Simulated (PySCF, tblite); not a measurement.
# C2HFO4Si: deprotonation, NMR shifts, part 3 of 3

tblite 0.8.0 and PySCF 2.14.0. Atoms count from 0. Earlier steps stand in the parts before.

### 22 Single point (C₂FO₄Si−): HSE06/def2-SVPD

Geometry: PBE0-D3(BJ)/def2-SVP.

The job: settings as JSON, then the geometry in Å.

```
{"job": {"kind": "sp", "xc": "HSE06", "basis": "def2-SVPD", "grid": 2}, "charge": -1, "multiplicity": 1}
O     -2.066932    -1.279684    -0.438248
C     -1.035032    -0.675510    -0.283735
O      0.173334    -1.169179    -0.417460
Si     1.528457    -0.007260    -0.103072
F      1.725505    -0.396048     1.509479
O      0.255334     1.257642     0.157244
C     -0.983672     0.832905     0.082877
O     -1.973566     1.500883     0.249010
```

The program printed:

```text
coarse grid: 9232 points
cycle   1  E = -765.2287143181  dE =  1.450e+00  |g| = 1.368e+00  |ddm| = 4.730e+00
cycle   2  E = -764.1708325562  dE =  1.058e+00  |g| = 2.759e+00  |ddm| = 4.447e+00
cycle   3  E = -765.5403729449  dE = -1.370e+00  |g| = 4.195e-01  |ddm| = 3.084e+00
cycle   4  E = -765.5710760652  dE = -3.070e-02  |g| = 1.707e-01  |ddm| = 5.523e-01
cycle   5  E = -765.5763704766  dE = -5.294e-03  |g| = 3.151e-02  |ddm| = 1.782e-01
cycle   6  E = -765.5765992114  dE = -2.287e-04  |g| = 7.727e-03  |ddm| = 4.989e-02
cycle   7  E = -765.5766109711  dE = -1.176e-05  |g| = 2.925e-03  |ddm| = 1.542e-02
cycle   8  E = -765.5766124169  dE = -1.446e-06  |g| = 6.175e-04  |ddm| = 3.093e-03
final grid: 90784 points
cycle   9  E = -765.6970566420  dE = -1.628e-05  |g| = 6.898e-03  |ddm| = 7.251e-02
cycle  10  E = -765.6970426767  dE =  1.397e-05  |g| = 1.149e-02  |ddm| = 1.441e-02
cycle  11  E = -765.6970644316  dE = -2.175e-05  |g| = 4.004e-04  |ddm| = 8.990e-03
cycle  12  E = -765.6970644563  dE = -2.467e-08  |g| = 2.485e-04  |ddm| = 1.149e-03
cycle  13  E = -765.6970644683  dE = -1.200e-08  |g| = 7.641e-05  |ddm| = 3.411e-04
cycle  14  E = -765.6970644693  dE = -9.870e-10  |g| = 3.021e-05  |ddm| = 1.058e-04
converged SCF energy = -765.6970644693
```

Wall time 46 s (1 thread of Intel Xeon at 2.50GHz, shared host); peak memory 0.63 GiB.

### 23 Deprotonation: HSE06/def2-SVPD

This step combines the energies above: geometries from PBE0-D3(BJ)/def2-SVP, zero-point and thermal terms from GFN2-xTB.

The job: settings as JSON, then the geometry in Å.

```
{"job": {"kind": "ac", "geom": {"xc": "PBE0", "basis": "def2-SVP", "d3": "d3bj", "grid": 1}, "level": {"xc": "HSE06", "basis": "def2-SVPD"}}, "charge": 0, "multiplicity": 1}
O     -2.099107    -1.260950    -0.487575
C     -1.094900    -0.671507    -0.279517
O      0.138351    -1.239602    -0.203866
Si     1.329493    -0.109537     0.143616
F      1.935781    -0.359398     1.600121
O      0.304990     1.219911     0.148999
C     -0.991123     0.863556    -0.058909
O     -1.904824     1.614789    -0.073370
H      2.412583    -0.043352    -0.838878
```

Output (the driver's rows laid out field by field):

```text
deprotonation site by site, HSE06/def2-SVPD // PBE0-D3(BJ)/def2-SVP

row 1
  formula                 C2FO4Si
  charge                  -1
  multiplicity            1
  smiles                  O=c1o[si-](F)oc1=O
  kept                    yes
  pieces                  1
  point_group             Cs
  atom                    3
  element                 Si
  electronic              1363.14
  enthalpy                1343.05
  free_energy             1310.99
  share_gas               1.0
```

It took 1.7 min on 1 thread of Intel Xeon at 2.50GHz, shared host; peak memory 0.63 GiB.

Energy needed to remove a proton (kJ/mol, gas phase, 298 K for the thermal columns):

```
site             product  electronic  enthalpy  free energy
 Si3  O=c1o[si-](F)oc1=O      1363.1    1343.0       1311.0
```

### 24 Single point (C2HFO4Si): HSE06/ma-def2-SVP

Geometry: PBE0-D3(BJ)/def2-SVP.

The job, as its differences from that of step 23:

```diff
@@ -1,2 +1,2 @@
-{"job": {"kind": "ac", "geom": {"xc": "PBE0", "basis": "def2-SVP", "d3": "d3bj", "grid": 1}, "level": {"xc": "HSE06", "basis": "def2-SVPD"}}, "charge": 0, "multiplicity": 1}
+{"job": {"kind": "sp", "xc": "HSE06", "basis": "ma-def2-SVP", "grid": 4}, "charge": 0, "multiplicity": 1}
 O     -2.099107    -1.260950    -0.487575
```

The program printed:

```text
coarse grid: 9848 points
cycle   1  E = -765.7263342485  dE =  1.764e+00  |g| = 1.354e+00  |ddm| = 4.900e+00
cycle   2  E = -764.3655599716  dE =  1.361e+00  |g| = 3.012e+00  |ddm| = 7.552e+00
cycle   3  E = -766.0353047901  dE = -1.670e+00  |g| = 4.660e-01  |ddm| = 5.687e+00
cycle   4  E = -766.0714942589  dE = -3.619e-02  |g| = 1.843e-01  |ddm| = 6.616e-01
cycle   5  E = -766.0777378030  dE = -6.244e-03  |g| = 2.755e-02  |ddm| = 2.309e-01
cycle   6  E = -766.0778896414  dE = -1.518e-04  |g| = 9.752e-03  |ddm| = 4.793e-02
cycle   7  E = -766.0779050814  dE = -1.544e-05  |g| = 3.232e-03  |ddm| = 1.139e-02
cycle   8  E = -766.0779070336  dE = -1.952e-06  |g| = 4.458e-04  |ddm| = 4.305e-03
final grid: 243720 points
cycle   9  E = -766.2005254203  dE = -1.480e-05  |g| = 7.009e-03  |ddm| = 5.289e-02
cycle  10  E = -766.2005132214  dE =  1.220e-05  |g| = 1.116e-02  |ddm| = 1.199e-02
cycle  11  E = -766.2005333432  dE = -2.012e-05  |g| = 6.373e-04  |ddm| = 7.873e-03
cycle  12  E = -766.2005334016  dE = -5.846e-08  |g| = 4.120e-04  |ddm| = 1.288e-03
cycle  13  E = -766.2005334333  dE = -3.172e-08  |g| = 7.344e-05  |ddm| = 5.730e-04
cycle  14  E = -766.2005334344  dE = -1.092e-09  |g| = 2.566e-05  |ddm| = 1.289e-04
converged SCF energy = -766.2005334344
```

It took 63 s on 1 thread of Intel Xeon at 2.50GHz, shared host; peak memory 0.61 GiB.

### 25 Single point (C₂FO₄Si−): HSE06/ma-def2-SVP

Geometry: PBE0-D3(BJ)/def2-SVP.

The job: settings as JSON, then the geometry in Å.

```
{"job": {"kind": "sp", "xc": "HSE06", "basis": "ma-def2-SVP", "grid": 4}, "charge": -1, "multiplicity": 1}
O     -2.066932    -1.279684    -0.438248
C     -1.035032    -0.675510    -0.283735
O      0.173334    -1.169179    -0.417460
Si     1.528457    -0.007260    -0.103072
F      1.725505    -0.396048     1.509479
O      0.255334     1.257642     0.157244
C     -0.983672     0.832905     0.082877
O     -1.973566     1.500883     0.249010
```

The program printed:

```text
coarse grid: 9232 points
cycle   1  E = -765.2197662085  dE =  1.454e+00  |g| = 1.354e+00  |ddm| = 4.729e+00
cycle   2  E = -764.1786671394  dE =  1.041e+00  |g| = 2.730e+00  |ddm| = 7.128e+00
cycle   3  E = -765.5238302696  dE = -1.345e+00  |g| = 4.343e-01  |ddm| = 5.506e+00
cycle   4  E = -765.5574340100  dE = -3.360e-02  |g| = 1.666e-01  |ddm| = 6.524e-01
cycle   5  E = -765.5625043083  dE = -5.070e-03  |g| = 3.012e-02  |ddm| = 1.975e-01
cycle   6  E = -765.5627118859  dE = -2.076e-04  |g| = 7.847e-03  |ddm| = 6.065e-02
cycle   7  E = -765.5627222674  dE = -1.038e-05  |g| = 3.007e-03  |ddm| = 1.412e-02
cycle   8  E = -765.5627238194  dE = -1.552e-06  |g| = 5.491e-04  |ddm| = 3.600e-03
final grid: 228016 points
cycle   9  E = -765.6832837844  dE = -1.476e-05  |g| = 6.712e-03  |ddm| = 9.189e-02
cycle  10  E = -765.6832708462  dE =  1.294e-05  |g| = 1.117e-02  |ddm| = 1.213e-02
cycle  11  E = -765.6832912786  dE = -2.043e-05  |g| = 3.665e-04  |ddm| = 7.808e-03
cycle  12  E = -765.6832913000  dE = -2.142e-08  |g| = 2.272e-04  |ddm| = 9.579e-04
cycle  13  E = -765.6832913099  dE = -9.956e-09  |g| = 7.083e-05  |ddm| = 3.253e-04
converged SCF energy = -765.6832913099
```

It took 52 s on 1 thread of Intel Xeon at 2.50GHz, shared host; peak memory 0.61 GiB.

### 26 Deprotonation: HSE06/ma-def2-SVP

This step combines the energies above: geometries from PBE0-D3(BJ)/def2-SVP, zero-point and thermal terms from GFN2-xTB.

The job: settings as JSON, then the geometry in Å.

```
{"job": {"kind": "ac", "geom": {"xc": "PBE0", "basis": "def2-SVP", "d3": "d3bj", "grid": 1}, "level": {"xc": "HSE06", "basis": "ma-def2-SVP", "grid": 4}}, "charge": 0, "multiplicity": 1}
O     -2.099107    -1.260950    -0.487575
C     -1.094900    -0.671507    -0.279517
O      0.138351    -1.239602    -0.203866
Si     1.329493    -0.109537     0.143616
F      1.935781    -0.359398     1.600121
O      0.304990     1.219911     0.148999
C     -0.991123     0.863556    -0.058909
O     -1.904824     1.614789    -0.073370
H      2.412583    -0.043352    -0.838878
```

Output (the driver's rows laid out field by field):

```text
deprotonation site by site, HSE06/ma-def2-SVP // PBE0-D3(BJ)/def2-SVP

row 1
  formula                 C2FO4Si
  charge                  -1
  multiplicity            1
  smiles                  O=c1o[si-](F)oc1=O
  kept                    yes
  pieces                  1
  point_group             Cs
  atom                    3
  element                 Si
  electronic              1358.02
  enthalpy                1337.93
  free_energy             1305.87
  share_gas               1.0
```

It took 1.9 min on 1 thread of Intel Xeon at 2.50GHz, shared host; peak memory 0.61 GiB.

Energy needed to remove a proton (kJ/mol, gas phase, 298 K for the thermal columns):

```
site             product  electronic  enthalpy  free energy
 Si3  O=c1o[si-](F)oc1=O      1358.0    1337.9       1305.9
```

### 27 Outcome

The summary covers parts 1 to 3.

| quantity | value |
| --- | --- |
| strongest single infrared mode (GFN2-xTB) | 1170 cm⁻¹, 666 km/mol |
| zero-point energy (GFN2-xTB) | 24.2 kcal/mol |
| point group | Cs |
| rotational constants (main isotopes) | 3.27, 1.50, 1.13 GHz |
| ΔH of deprotonation, Si3 (B3LYP-D3(BJ)/ma-def2-SVP) | 1337.0 kJ/mol |
| ¹³C shifts against TMS (PBE0/pcSseg-1, means over atoms taken as alike) | 153.2 ppm |
| ¹H shifts against TMS (PBE0/pcSseg-1) | 5.12 ppm |
| ¹⁷O shifts against H2O (PBE0/pcSseg-1, means over atoms taken as alike) | 479.5, 225.3 ppm |
| ²⁹Si shifts against TMS (PBE0/pcSseg-1) | -42.5 ppm |
| ¹⁹F shifts against CFCl3 (PBE0/pcSseg-1) | -125.5 ppm |
| ΔH of deprotonation, Si3 (B3LYP-D3(BJ)/def2-TZVP) | 1391.2 kJ/mol |
| ΔH of deprotonation, Si3 (HSE06/def2-SVPD) | 1343.0 kJ/mol |
| ΔH of deprotonation, Si3 (HSE06/ma-def2-SVP) | 1337.9 kJ/mol |

In words: All 21 modes are real, so the xTB geometry is a minimum. The strongest single mode, at 1170 cm⁻¹, is carried by C6, C1, O5, O2. GFN2-xTB is a fitted tight-binding method: band positions and strengths are rough. Its intensities can rank the bands wrongly. The optimisation took 9 steps and gained 0.098 eV; among the close pairs (by a distance rule), Si3–O5 changed most, from 1.645 to 1.678 Å (PBE0/def2-SVP). No frequency check was run at this level, so the end point may be a saddle. The ΔH of deprotonation at Si3 is 1337.0 kJ/mol at B3LYP-D3(BJ)/ma-def2-SVP; zero-point and thermal terms move it by -20.0 kJ/mol from the electronic value. At PBE0/pcSseg-1: The widest tensor belongs to O0, O7: span 774 ppm, with a paramagnetic part of -541 ppm. def2-TZVP has no diffuse functions, so free anions lie too high and their energies here are off.
